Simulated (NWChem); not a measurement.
```
        SMILES  formula  geometry optimised at
-  -----------  -------  ---------------------
A           Br      HBr          PBE0/def2-SVP
B      C=C(F)F   C2H2F2          PBE0/def2-SVP
C  C(=C\C)/C=C     C5H8          PBE0/def2-SVP
D         OCCO   C2H6O2          PBE0/def2-SVP
```

Rank by dipole moment, lowest first, as NWChem gives it at B3LYP/STO-3G. Flexible species stand in one conformer each, which need not be the lowest.

B (0.07 D), C (0.47 D), A (1.19 D), D (2.13 D)
